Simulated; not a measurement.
# EuFe2As2: the cost of one run

Program: an electronic-structure code. Level of theory: DFT PBE with spin–orbit coupling, plane waves, PAW (the target; the first runs use scalar-relativistic PBE). These are calculated values, not measurements.

3 further runs of the same task are left out: 1 that didn't finish, 2 set aside as unsound or not needed. Runs told in other sessions of the task aren't counted.

## 1. Starting point

Symmetry: Fmmm, No. 69, orthorhombic system. Conventional cell: a = 5.517 Å, b = 5.573 Å, c = 12.099 Å, α = 90.00°, β = 90.00°, γ = 90.00°. Eu (site symmetry mmm) has 8 As at 3.22 to 3.24 Å and 8 Fe at 3.60 Å in its first shell of neighbours. Fe (site symmetry 222) has 4 As at 2.39 Å in its first shell of neighbours. As (site symmetry mm2) has 4 Fe at 2.39 Å and 4 Eu at 3.22 to 3.24 Å in its first shell of neighbours.

Structure file:

```
CELL_PARAMETERS angstrom
0.00000 2.78653 6.04953
2.75828 0.00000 6.04953
2.75828 2.78653 0.00000
ATOMIC_POSITIONS crystal
Eu 0.00000 0.00000 0.00000
Fe 0.75000 0.75000 0.75000
Fe 0.25000 0.25000 0.25000
As 0.36320 0.36320 0.63680
As 0.63680 0.63680 0.36320
```

The moments start at Eu 7.00; Fe 2.50 μB.

## 2. Full relaxation (PBE, 6×6×6 mesh)

Input file input.yaml:

```yaml
crystal:
  lattice:
    - [0.0, 2.7865269781, 6.0495317086]
    - [2.7582834558, 0.0, 6.0495317086]
    - [2.7582834558, 2.7865269781, 0.0]
  atoms:
    - { symbol: Eu, position: [0.0, 0.0, 0.0], spin: 7.0 }
    - { symbol: Fe, position: [0.75, 0.75, 0.75], spin: 2.5 }
    - { symbol: Fe, position: [0.25, 0.25, 0.25], spin: 2.5 }
    - { symbol: As, position: [0.3632, 0.3632, 0.6368] }
    - { symbol: As, position: [0.6368, 0.6368, 0.3632] }
basis:
  ecutwfc: 420
  ecutrho_ratio: 4
kpoints:
  mp_grid: { grid: [6, 6, 6] }
hamiltonian:
  xc: pbe
scf:
  occupations: { method: gaussian, width: 0.05 }
output:
  forces: true
  stress: true
  eigenvalues: true
  populations: true
magnetization:
  spin_polarized: true
relax:
  f_tol: 0.03
  max_steps: 60
  cell: { stress_tol: 0.3 }
```

Started as:

```console
$ dft run input.yaml --threads 4 --pin off --max-ram 7168MiB --backend cpu --events-out ev --progress --plain --runs-dir out
```

What time and memory should one allow on 4 threads of Intel Xeon 6975P-C (Granite Rapids), shared host?

About 42 s, with a peak of 0.93 GiB.
